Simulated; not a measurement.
# C5H12S (ethyl isopropyl sulfide) at CCSD(T)/6-31G(d) (spherical functions)

What is the electronic atomisation energy of C5H12S (ethyl isopropyl sulfide) at CCSD(T)/6-31G* (spherical functions)? 

Program for the calculation: unnamed code.

43 further runs of the same task are left out: 43 set aside as unsound or not needed. Runs told in other sessions of the task aren't counted.

## Step 1: The structure to begin with

The species is C5H12S (18 atoms), meant as a singlet with charge 0. SMILES: `CCSC(C)C`. The coordinates come from a PBE0-D4/def2-TZVP relaxation. This is one conformer, not always the lowest.

Some bond lengths: C1–C2 1.517 Å, C2–S3 1.807 Å, S3–C4 1.819 Å, C4–C5 1.519 Å, C4–C6 1.519 Å, C1–H7 1.092 Å, C1–H8 1.092 Å, C1–H9 1.092 Å, C2–H10 1.092 Å, C2–H11 1.092 Å, C4–H12 1.095 Å, C5–H13 1.094 Å, C5–H14 1.091 Å, C5–H15 1.093 Å, C6–H16 1.093 Å, C6–H17 1.091 Å. Some angles: C1–C2–S3 108.8°, C2–S3–C4 103.0°, S3–C4–C5 112.8°, S3–C4–C6 112.8°, C5–C4–C6 112.2°, C1–C2–H10 110.2°, C1–C2–H11 110.2°, S3–C2–H10 109.7°, S3–C2–H11 109.7°, C2–C1–H7 110.3°.

## Step 2: A single-point energy at CCSD(T)/6-31G(d) (spherical functions)

job.yaml

```yaml
basis:
  gaussian:
    orbitals: 6-31G_st_-spherical.json
crystal:
  periodic: [false, false, false]
  atoms:
    - symbol: C
      position_ang: [1.058780, -0.145940, 2.672110]
    - symbol: C
      position_ang: [0.576140, 0.234310, 1.284950]
    - symbol: S
      position_ang: [-0.101150, -1.235380, 0.481510]
    - symbol: C
      position_ang: [-0.616320, -0.611270, -1.147910]
    - symbol: C
      position_ang: [0.552210, -0.130210, -1.990990]
    - symbol: C
      position_ang: [-1.725380, 0.422990, -1.059280]
    - symbol: H
      position_ang: [1.473340, 0.726660, 3.182130]
    - symbol: H
      position_ang: [0.239790, -0.537300, 3.279340]
    - symbol: H
      position_ang: [1.836030, -0.911370, 2.621380]
    - symbol: H
      position_ang: [-0.194700, 1.005430, 1.351850]
    - symbol: H
      position_ang: [1.404510, 0.628980, 0.692210]
    - symbol: H
      position_ang: [-1.023660, -1.520240, -1.603940]
    - symbol: H
      position_ang: [0.213600, 0.116760, -3.001780]
    - symbol: H
      position_ang: [1.328380, -0.893270, -2.062020]
    - symbol: H
      position_ang: [0.999020, 0.773390, -1.568980]
    - symbol: H
      position_ang: [-1.367150, 1.348910, -0.602590]
    - symbol: H
      position_ang: [-2.563980, 0.053120, -0.467920]
    - symbol: H
      position_ang: [-2.089490, 0.674430, -2.060050]
magnetization:
  spin_polarized: false
  initial_magnetization: 0
correlation:
  method: ccsd_t
  frozen_orbitals: {C: 1, H: 0, S: 5}
accuracy: high
scf:
  omitted_lower_state_checks: [cluster_reference, increment]
```

The basis set 6-31G* is read from a file made from the Basis Set Exchange's data (not shown).

On the command line:

```sh
$ dft run job.yaml --threads 1 --pin off --max-ram 3480MiB --events-out events.jsonl --progress --plain --runs-dir runs
```

Standard output:

```text
Warning: RAYON_NUM_THREADS=1 ignored (pool sized by the plan → 1); use --threads N
[... 11 lines left out ...]
10 core orbitals not correlated: weight in the atoms' cores, before any rotation towards them, 1.000 or more for the frozen orbitals, at most 0.000 for the correlated occupied ones
[... 22 lines left out ...]
Total energy: -16183.04568340 eV, -594.7159596027 hartree
Checks for a lower state left out: cluster_reference, increment
```

Wall time 72 s (1 thread of Intel Xeon Platinum 8259CL at 2.50GHz (Skylake/Cascade Lake), shared host); peak memory 1.1 GiB.

## Step 3: The C atom

job.yaml

```yaml
crystal:
  periodic: [false, false, false]
  atoms:
    - {symbol: C, position_ang: [0.000000, 0.000000, 0.000000]}
basis:
  gaussian: {orbitals: 6-31G_st_-spherical.json}
magnetization: {spin_polarized: true, initial_magnetization: 2}
correlation: {method: ccsd_t, frozen_orbitals: {C: 1}}
accuracy: high
scf: {omitted_lower_state_checks: [cluster_reference, increment]}
```

The basis set 6-31G* is read from a file made from the Basis Set Exchange's data (not shown).

Run the same way, it converges to -37.75128 Eh (log not shown).

## Step 4: The H atom: a single-point energy at UHF/6-31G(d) (spherical functions)

in.yaml

```yaml
crystal:
  periodic: [false, false, false]
  atoms:
    - {symbol: H, position_ang: [0.000000, 0.000000, 0.000000]}
basis:
  gaussian: {orbitals: "6-31G*"}
magnetization: {spin_polarized: true, initial_magnetization: 1}
hamiltonian: {xc: hf}
accuracy: high
```

Run the same way, it converges to -0.49823 Eh (log not shown).

## Step 5: The S atom at the same level

in.yaml

```yaml
crystal:
  periodic: [false, false, false]
  atoms:
    - {symbol: S, position_ang: [0.000000, 0.000000, 0.000000]}
basis:
  gaussian: {orbitals: 6-31G_st_-spherical.json}
magnetization: {spin_polarized: true, initial_magnetization: 2}
correlation: {method: ccsd_t, frozen_orbitals: {S: 5}}
accuracy: high
scf: {omitted_lower_state_checks: [cluster_reference, increment]}
```

The basis set 6-31G* is read from a file made from the Basis Set Exchange's data (not shown).

On the command line:

```sh
$ dft run in.yaml --threads 1 --pin off --max-ram 3480MiB --events-out events.jsonl --progress --plain --runs-dir runs
```

Standard output:

```text
Warning: RAYON_NUM_THREADS=1 ignored (pool sized by the plan → 1); use --threads N
[... 13 lines left out ...]
5 core orbitals not correlated: weight in the atoms' cores, before any rotation towards them, 1.000 or more for the frozen orbitals, at most 0.000 for the correlated occupied ones
[... 18 lines left out ...]
Total energy: -10818.42828501 eV, -397.5699064800 hartree
Checks for a lower state left out: cluster_reference, increment
```

Wall time 0.63 s (1 thread of Intel Xeon Platinum 8259CL at 2.50GHz (Skylake/Cascade Lake), shared host).

## Step 6: Outcome

Level: CCSD(T)/6-31G* (spherical functions), 10 core orbitals frozen.

| quantity | value |
| --- | --- |
| molecule: total energy | -594.71596 Eh |
| molecule: correlation energy (10 core orbitals frozen) | -881.2 mEh |
| molecule: (T) correction | -25.36 mEh |
| molecule: T1 diagnostic | 0.008 |
| C atom: total energy | -37.75128 Eh |
| C atom: correlation energy (1 core orbital frozen) | -70.7 mEh |
| C atom: (T) correction | -0.92 mEh |
| C atom: ⟨S²⟩ of the reference determinant | 2.005 |
| C atom: T1 diagnostic | 0.006 |
| H atom: total energy | -0.49823 Eh |
| H atom: ⟨S²⟩ | 0.750 |
| S atom: total energy | -397.56991 Eh |
| S atom: correlation energy (5 core orbitals frozen) | -95.3 mEh |
| S atom: (T) correction | -1.34 mEh |
| S atom: ⟨S²⟩ of the reference determinant | 2.006 |
| S atom: T1 diagnostic | 0.006 |
| electronic atomisation energy | 65.603 eV |

In words: Taking the molecule apart into free atoms costs 65.60 eV (1513 kcal/mol), before zero-point energy and without spin-orbit coupling. The triples (molecule) make up 2.9 % of the correlation energy. The triples (C atom) make up 1.3 % of the correlation energy. The triples (S atom) make up 1.4 % of the correlation energy.
